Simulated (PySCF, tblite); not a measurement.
**C5H8BF3O: geometry, infrared bands and NMR shifts**

What infrared bands and NMR shifts should C5H8BF3O (`C#C[BH2-][O+](C)CC(F)(F)F`) show?

Computed with tblite 0.8.0 and PySCF 2.14.0, with density-fitted response routines of our own, on a single molecule in the gas phase. Atoms count from 0, in the outputs and in this text.

## 1. Starting geometry

18 atoms, charge 0, multiplicity 1; geometry from: force field or distance geometry start.

Bonds of the start (Å): C0–C1 1.20, C1–B2 1.55, B2–O3 1.52, O3–C4 1.44, O3–C5 1.44, C5–C6 1.53, C6–F7 1.37, C6–F8 1.38, C6–F9 1.37, C0–H10 1.05, B2–H11 1.19, B2–H12 1.18, C4–H13 1.11, C4–H14 1.11, C4–H15 1.11, C5–H16 1.12, C5–H17 1.12.

## 2. Optimising the geometry with GFN2-xTB

The job: settings as JSON, then the geometry in Å.

```
{"job": {"kind": "relax", "xc": "GFN2-xTB", "basis": "xTB"}, "charge": 0, "multiplicity": 1}
C      2.727700     1.646100    -0.845000
C      2.145200     0.662400    -0.471300
B      1.424400    -0.617200     0.033700
O     -0.058400    -0.504200    -0.290800
C     -0.630300    -1.819100    -0.224500
C     -0.735400     0.353700     0.645600
C     -1.744600     1.232000    -0.095300
F     -2.736400     0.457100    -0.646900
F     -2.315800     2.117700     0.796400
F     -1.112400     1.938300    -1.088500
H      3.215400     2.517700    -1.181700
H      1.600400    -0.758900     1.204100
H      1.908300    -1.539300    -0.525800
H     -0.467300    -2.318500     0.751200
H     -0.210700    -2.451500    -1.035300
H     -1.724600    -1.779100    -0.416000
H     -1.250700    -0.191900     1.472200
H     -0.043600     1.061200     1.166300
```

On the command line:

```bash
$ OMP_NUM_THREADS=1 python probes_run.py task.json out
```

This one command runs all jobs of the session in turn.

Output:

```text
step      E/eV     max force
  0    -930.11793    2.222
  1    -930.35798    1.392
  2    -930.45031    2.897
  3    -930.46708    3.284
  4    -930.52807    0.379
  5    -930.54446    0.328
  6    -930.56740    0.359
  7    -930.57158    0.226
  8    -930.57892    0.246
  9    -930.58467    0.314
 10    -930.58972    0.207
 11    -930.59260    0.157
 12    -930.59508    0.147
 13    -930.59757    0.181
 14    -930.60034    0.153
 15    -930.60323    0.109
 16    -930.60592    0.108
 17    -930.60797    0.128
 18    -930.60933    0.102
 19    -930.61041    0.082
 20    -930.61177    0.123
 21    -930.61386    0.200
 22    -930.61683    0.232
 23    -930.62017    0.185
 24    -930.62312    0.138
 25    -930.62552    0.118
 26    -930.62767    0.155
 27    -930.62972    0.140
 28    -930.63163    0.139
 29    -930.63364    0.130
 30    -930.63592    0.141
 31    -930.63812    0.158
 32    -930.63964    0.092
 33    -930.64049    0.068
 34    -930.64116    0.062
 35    -930.64188    0.086
 36    -930.64258    0.070
 37    -930.64320    0.077
 38    -930.64386    0.086
 39    -930.64474    0.102
 40    -930.64585    0.125
 41    -930.64698    0.092
 42    -930.64789    0.064
 43    -930.64872    0.085
 44    -930.64966    0.115
 45    -930.65063    0.134
 46    -930.65143    0.061
 47    -930.65212    0.066
 48    -930.65282    0.085
 49    -930.65371    0.097
 50    -930.65418    0.060
 51    -930.65464    0.048
 52    -930.65516    0.068
 53    -930.65597    0.115
 54    -930.65695    0.118
 55    -930.65789    0.073
 56    -930.65873    0.061
 57    -930.65957    0.095
 58    -930.66041    0.109
 59    -930.66127    0.072
 60    -930.66218    0.080
 61    -930.66327    0.114
 62    -930.66433    0.128
 63    -930.66581    0.162
 64    -930.66694    0.080
 65    -930.66758    0.064
 66    -930.66828    0.088
 67    -930.66935    0.127
 68    -930.67057    0.123
 69    -930.67189    0.118
 70    -930.67327    0.125
 71    -930.67483    0.102
 72    -930.67624    0.134
 73    -930.67705    0.127
 74    -930.67838    0.103
 75    -930.67912    0.097
 76    -930.67994    0.074
 77    -930.68070    0.076
 78    -930.68130    0.060
 79    -930.68162    0.038
 80    -930.68179    0.053
 81    -930.68201    0.034
 82    -930.68219    0.023
 83    -930.68237    0.028
 84    -930.68245    0.030
 85    -930.68267    0.034
 86    -930.68287    0.033
 87    -930.68310    0.036
 88    -930.68332    0.040
 89    -930.68359    0.044
 90    -930.68387    0.044
 91    -930.68418    0.047
 92    -930.68450    0.036
 93    -930.68476    0.035
 94    -930.68493    0.022
 95    -930.68502    0.028
 96    -930.68511    0.022
 97    -930.68522    0.025
 98    -930.68545    0.036
 99    -930.68577    0.042
100    -930.68628    0.050
101    -930.68689    0.057
102    -930.68753    0.058
103    -930.68789    0.080
104    -930.68822    0.061
105    -930.68850    0.044
106    -930.68876    0.036
107    -930.68895    0.030
108    -930.68907    0.034
109    -930.68917    0.050
110    -930.68924    0.027
111    -930.68930    0.017
112    -930.68933    0.018
113    -930.68940    0.024
114    -930.68947    0.022
115    -930.68953    0.015
116    -930.68958    0.015
117    -930.68963    0.017
118    -930.68970    0.023
119    -930.68978    0.022
120    -930.68983    0.013
121    -930.68986    0.015
122    -930.68989    0.015
123    -930.68992    0.013
124    -930.68995    0.013
125    -930.68998    0.015
126    -930.69003    0.017
127    -930.69011    0.023
128    -930.69024    0.032
129    -930.69042    0.035
130    -930.69063    0.041
131    -930.69086    0.044
132    -930.69108    0.043
133    -930.69134    0.039
134    -930.69162    0.037
135    -930.69178    0.026
136    -930.69180    0.029
137    -930.69186    0.011
138    -930.69187    0.011
139    -930.69190    0.011
140    -930.69191    0.007
```

Relaxation path: (not every step is listed)

```
step  energy from step 0 (eV)  largest force (eV/Å)
   0                   0.0000                2.2220
   1                  -0.2400                1.3923
   2                  -0.3324                2.8972
   3                  -0.3492                3.2838
   4                  -0.4101                0.3795
   5                  -0.4265                0.3280
   6                  -0.4495                0.3591
   7                  -0.4537                0.2261
   8                  -0.4610                0.2458
  20                  -0.4938                0.1233
  32                  -0.5217                0.0920
  44                  -0.5317                0.1151
  56                  -0.5408                0.0605
  68                  -0.5526                0.1233
  80                  -0.5639                0.0526
  92                  -0.5666                0.0357
 104                  -0.5703                0.0610
 116                  -0.5716                0.0153
 128                  -0.5723                0.0322
 135                  -0.5738                0.0256
 136                  -0.5739                0.0285
 137                  -0.5739                0.0106
 138                  -0.5739                0.0108
 139                  -0.5740                0.0112
 140                  -0.5740                0.0073
```

Close pairs (by a distance rule), those that changed most:

```
  bond  before (Å)  after (Å)  change (Å)
 B2–O3       1.522      1.732      +0.210
 C6–F8       1.381      1.338      -0.043
 C6–F9       1.373      1.333      -0.040
 O3–C5       1.439      1.405      -0.034
 C6–F7       1.374      1.346      -0.029
C4–H14       1.111      1.087      -0.023
C4–H15       1.112      1.091      -0.020
C5–H17       1.118      1.098      -0.020
```

The final coordinates are the input of the step that follows.

## 3. Infrared spectrum with GFN2-xTB

The job: settings as JSON, then the geometry in Å.

```
{"job": {"kind": "ir", "xc": "GFN2-xTB", "basis": "xTB"}, "charge": 0, "multiplicity": 1}
C      2.722087     1.738065    -0.358959
C      2.258723     0.638108    -0.211798
B      1.645687    -0.759980    -0.001436
O     -0.035750    -0.527770    -0.347505
C     -0.761207    -1.746083    -0.267988
C     -0.553915     0.505331     0.450908
C     -1.858218     1.076319    -0.113382
F     -2.936219     0.348118     0.230701
F     -2.075114     2.310449     0.354917
F     -1.852921     1.145159    -1.444825
H      3.148697     2.689557    -0.501443
H      1.658665    -1.136003     1.128162
H      1.963010    -1.559681    -0.813535
H     -0.796987    -2.118126     0.760327
H     -0.228887    -2.462257    -0.889449
H     -1.774746    -1.616364    -0.651455
H     -0.736586     0.181994     1.485769
H      0.204922     1.299482     0.439375
```

Output:

```text
mode    cm-1     km/mol
  1      30.4      1.64
  2      55.1      3.90
  3      72.9      3.48
  4     121.6      5.94
  5     138.7      6.70
  6     188.6      1.77
  7     221.3      6.06
  8     268.1      0.37
  9     285.2      2.56
 10     299.4      0.62
 11     315.3     22.35
 12     375.0      4.18
 13     436.9      6.08
 14     463.4     52.19
 15     474.7      6.70
 16     511.2      6.45
 17     622.9     82.10
 18     646.3     10.45
 19     689.5     26.46
 20     801.1      7.76
 21     831.0     57.14
 22     879.0      1.43
 23     911.8     12.55
 24     922.4      4.60
 25     959.5    184.98
 26    1038.2    170.11
 27    1062.5    180.57
 28    1088.2    246.36
 29    1114.6     11.52
 30    1132.8     12.63
 31    1162.5     95.92
 32    1180.8    141.16
 33    1203.5     74.51
 34    1226.9     15.65
 35    1297.9     37.39
 36    1404.1      8.84
 37    1408.5      6.73
 38    1454.9      8.70
 39    1463.7     15.95
 40    2223.2      2.82
 41    2453.8    202.85
 42    2527.0    168.32
 43    2907.8     14.18
 44    2917.5     43.73
 45    2962.8     19.70
 46    3000.6     13.80
 47    3052.9      1.48
 48    3352.5      5.87
```

Which atoms move in the most intense modes:

```
cm⁻¹  km/mol                                 atoms
 960   185.0   C4 21 %, C5 20 %, O3 19 %, H14 11 %
1038   170.1           H11 41 %, H12 30 %, B2 16 %
1062   180.6           C6 25 %, H14 14 %, H16 10 %
1088   246.4                      C6 62 %, F8 14 %
1162    95.9  O3 19 %, H14 17 %, C6 16 %, H15 10 %
1181   141.2                      C6 64 %, C5 11 %
2454   202.8                              H11 93 %
2527   168.3                              H12 93 %
```

## 4. NMR shieldings: PBE0/pcSseg-1

The job, as its differences from that of step 3:

```diff
@@ -1,2 +1,2 @@
-{"job": {"kind": "ir", "xc": "GFN2-xTB", "basis": "xTB"}, "charge": 0, "multiplicity": 1}
+{"job": {"kind": "nmr", "xc": "PBE0", "basis": "pcSseg-1"}, "charge": 0, "multiplicity": 1}
 C      2.722087     1.738065    -0.358959
```

Level: GIAO PBE0/pcSseg-1 NMR shielding, non-relativistic, gas phase.

Output:

```text
coarse grid: 15824 points
cycle   1  E = -593.9149475601  dE =  1.427e+00  |g| = 9.628e-01  |ddm| = 3.644e+00
cycle   2  E = -593.7633996109  dE =  1.515e-01  |g| = 1.405e+00  |ddm| = 1.405e+00
cycle   3  E = -594.0832747088  dE = -3.199e-01  |g| = 1.222e-01  |ddm| = 7.764e-01
cycle   4  E = -594.0846260695  dE = -1.351e-03  |g| = 9.270e-02  |ddm| = 1.415e-01
cycle   5  E = -594.0866064025  dE = -1.980e-03  |g| = 2.610e-02  |ddm| = 7.581e-02
cycle   6  E = -594.0867689957  dE = -1.626e-04  |g| = 4.182e-03  |ddm| = 2.280e-02
cycle   7  E = -594.0867723096  dE = -3.314e-06  |g| = 1.642e-03  |ddm| = 4.035e-03
final grid: 156248 points
cycle   8  E = -594.1762858858  dE = -5.377e-05  |g| = 1.427e-02  |ddm| = 3.536e-02
cycle   9  E = -594.1762449528  dE =  4.093e-05  |g| = 2.138e-02  |ddm| = 1.912e-02
cycle  10  E = -594.1763218736  dE = -7.692e-05  |g| = 1.544e-03  |ddm| = 1.153e-02
cycle  11  E = -594.1763224252  dE = -5.517e-07  |g| = 3.628e-04  |ddm| = 1.594e-03
cycle  12  E = -594.1763224390  dE = -1.373e-08  |g| = 2.547e-04  |ddm| = 3.729e-04
cycle  13  E = -594.1763224540  dE = -1.501e-08  |g| = 7.155e-05  |ddm| = 2.082e-04
cycle  14  E = -594.1763224551  dE = -1.085e-09  |g| = 1.365e-05  |ddm| = 5.160e-05
cycle  15  E = -594.1763224551  dE = -3.001e-11  |g| = 3.975e-06  |ddm| = 1.012e-05
converged SCF energy = -594.1763224551

GIAO shielding tensors (ppm)
atom      isotropic    diamagn.    paramagn.     s11        s22        s33       span
  0 C       83.482     261.796    -178.315     11.949     24.837    213.659    201.710
  1 C       88.007     259.350    -171.343    -16.021    -13.256    293.297    309.318
  2 B       95.664     189.375     -93.711     66.366     74.613    146.013     79.646
  3 O      312.107     399.834     -87.726    285.781    320.293    330.247     44.466
  4 C      122.051     246.606    -124.555     87.420     94.885    183.850     96.430
  5 C      112.272     251.004    -138.732     89.287    100.798    146.732     57.445
  6 C       54.065     244.175    -190.110     51.563     52.552     58.081      6.517
  7 F      242.541     473.351    -230.809    158.879    236.807    331.938    173.059
  8 F      254.464     470.665    -216.201    172.562    249.712    341.119    168.557
  9 F      261.154     474.699    -213.545    175.917    273.235    334.309    158.393
 10 H       29.249      33.895      -4.646     24.895     25.215     37.638     12.743
 11 H       28.312      30.335      -2.022     24.463     27.954     32.520      8.057
 12 H       28.028      30.138      -2.110     24.400     27.739     31.946      7.546
 13 H       28.386      29.564      -1.178     24.861     26.050     34.247      9.386
 14 H       27.628      29.239      -1.611     23.483     25.539     33.863     10.380
 15 H       27.657      29.551      -1.894     22.550     27.228     33.192     10.642
 16 H       28.398      31.387      -2.989     25.158     28.414     31.622      6.463
 17 H       25.339      31.373      -6.034     18.820     26.404     30.792     11.972
```

It took 76 s on 1 thread of Arm Neoverse N1, shared host; peak memory 0.94 GiB.

The references, computed at this level on geometries of the same kind, shield at (ppm): ¹H TMS 31.72, ¹³C TMS 186.9, ¹⁹F CFCl3 170.9, ¹⁷O H2O 336.1, ¹¹B BF3·OEt2 100.1. Their shielding less the atom's gives the shift. The references are single molecules in the gas phase, so shifts against H2O, NH3, PH3, H3PO4 or CFCl3 are not on the usual liquid scales and can be off by tens of ppm. Atoms listed in one row are averaged.

```
        atoms                              environment  σ (ppm)  δ (ppm)  δ scaled to CDCl3
           C6                               CF3 carbon     54.1    132.9              127.8
           C0                   terminal alkyne carbon     83.5    103.4               99.0
           C1                            alkyne carbon     88.0     98.9               94.6
           C5                      sp3 CH2 bonded to O    112.3     74.7               70.9
           C4                methyl carbon bonded to O    122.1     64.9               61.4
     H16, H17       hydrogen on an sp3 CH2 bonded to O    26.87     4.85               4.68
H13, H14, H15  hydrogen on a methyl carbon bonded to O    27.89     3.83               3.71
     H11, H12       hydrogen on a boron bonded to C, O    28.17     3.55                  –
          H10     hydrogen on a terminal alkyne carbon    29.25     2.47               2.43
           B2                boron bonded to C, O, 2 H     95.7      4.4                  –
           O3           donor oxygen of a Lewis adduct    312.1     24.0                  –
   F7, F8, F9                  fluorine of a CF3 group    252.7    -81.8                  –
```

The scaled column applies a straight-line fit of computed shieldings to shifts measured in CDCl3, and one for carbons that bear F (root-mean-square error 0.16 ppm for H, 1.9 ppm for C).

The run also stored atomic charges by several schemes (e):

```
     atoms  Mulliken    IAO  Hirshfeld  ESP fit
        C0     -0.30  -0.25      -0.12    -0.46
        C1     -0.06  -0.12      -0.12    -0.04
        B2      0.22  -0.15       0.02     0.07
        O3     -0.53  -0.18       0.02    -0.01
        C4     -0.04  -0.22      -0.02    -0.33
        C5     -0.03  -0.11       0.00    -0.36
        C6      0.78   0.80       0.26     0.69
F7, F8, F9     -0.26  -0.28      -0.09    -0.21
```

Mayer bond orders: C0–C1 2.53, C1–B2 0.96, B2–O3 0.38, O3–C4 0.84, O3–C5 0.84, C5–C6 1.00, C6–F7 0.99, C6–F8 1.01, C6–F9 1.02.

## 5. Summary of results

```
                                                                 quantity                               value
                                strongest single infrared mode (GFN2-xTB)               1088 cm⁻¹, 246 km/mol
                                             zero-point energy (GFN2-xTB)                       77.4 kcal/mol
                                   ¹³C shifts against TMS (PBE0/pcSseg-1)  132.9, 103.4, 98.9, 74.7, 64.9 ppm
   ¹H shifts against TMS (PBE0/pcSseg-1, means over atoms taken as alike)          4.85, 3.83, 3.55, 2.47 ppm
                              ¹¹B shifts against BF3·OEt2 (PBE0/pcSseg-1)                             4.4 ppm
                                   ¹⁷O shifts against H2O (PBE0/pcSseg-1)                            24.0 ppm
¹⁹F shifts against CFCl3 (PBE0/pcSseg-1, means over atoms taken as alike)                           -81.8 ppm
```

What this shows: Over 140 steps the energy fell by 0.574 eV; of the close pairs, B2–O3 changed most, 1.522 to 1.732 Å. No mode is imaginary among the 48: a minimum at this level. The strongest single mode, at 1088 cm⁻¹, moves mainly C6. GFN2-xTB is a fitted tight-binding method: band positions and strengths are rough. Its intensities can rank the bands wrongly. At PBE0/pcSseg-1: The largest span, 309 ppm, is at C1, where the paramagnetic term is -171 ppm.
